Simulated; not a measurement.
# EuF2: the cost of one run

Computed with an electronic-structure code (DFT PBE+U+D3(BJ), scalar-relativistic, plane waves, PAW, unless a step's input says otherwise).

## 1. The structure to begin with

The structure is hexagonal, space group P-6m2 (No. 187). Conventional cell: a = 3.248 Å, b = 3.248 Å, c = 32.000 Å, α = 90.00°, β = 90.00°, γ = 120.00°. Eu (site symmetry -6m2) is surrounded by 6 F at 2.40 Å. F (site symmetry 3m) is surrounded by 3 Eu at 2.40 Å.

Structure file:

```cif
data_structure
_symmetry_space_group_name_H-M 'P-6m2'
_symmetry_Int_Tables_number 187
_cell_length_a 3.2481
_cell_length_b 3.2481
_cell_length_c 32.0000
_cell_angle_alpha 90.000
_cell_angle_beta 90.000
_cell_angle_gamma 120.000
_cell_volume 292.37
loop_
_atom_site_label
_atom_site_type_symbol
_atom_site_symmetry_multiplicity
_atom_site_Wyckoff_symbol
_atom_site_fract_x
_atom_site_fract_y
_atom_site_fract_z
_atom_site_occupancy
Eu1 Eu 1 b 0.00000 0.00000 0.50000 1
F1 F 2 h 0.33333 0.66667 0.54668 1
```

## 2. Quick check of gap and forces

Along c the cell is not periodic, so the sheet has no images above or below.

The input, input.yaml:

```yaml
crystal:
  lattice:
    - [3.24805536, 0.0, 0.0]
    - [-1.62402768, 2.8128984547, 0.0]
    - [0.0, 0.0, 32.0]
  atoms:
    - { symbol: Eu, position: [0.0, 0.0, 0.5], spin: 7.0 }
    - { symbol: F, position: [0.3333333333, 0.6666666667, 0.5466834722] }
    - { symbol: F, position: [0.3333333333, 0.6666666667, 0.4533165278] }
  periodic: [true, true, false]
basis:
  ecutwfc: 420
kpoints:
  mp_grid: { grid: [6, 6, 1] }
hamiltonian:
  xc: pbe
  dispersion: d3bj
  hubbard: { sites: [{ species: Eu, l: f, u_eff: 6.0 }] }
scf:
  occupations: { method: gaussian, width: 0.1 }
output:
  forces: true
  stress: true
  eigenvalues: true
  hubbard: { sites: [{ species: Eu, l: f }] }
  populations: true
magnetization:
  spin_polarized: true
```

The run is started by

```
$ dft run input.yaml --threads 4 --pin off --max-ram 10240MiB --backend cpu --events-out ev --progress --plain --runs-dir out
```

Q: Estimate wall time and peak memory on 4 threads of Arm Neoverse V1, shared host.

About 9.3 s, with a peak of 0.62 GiB.
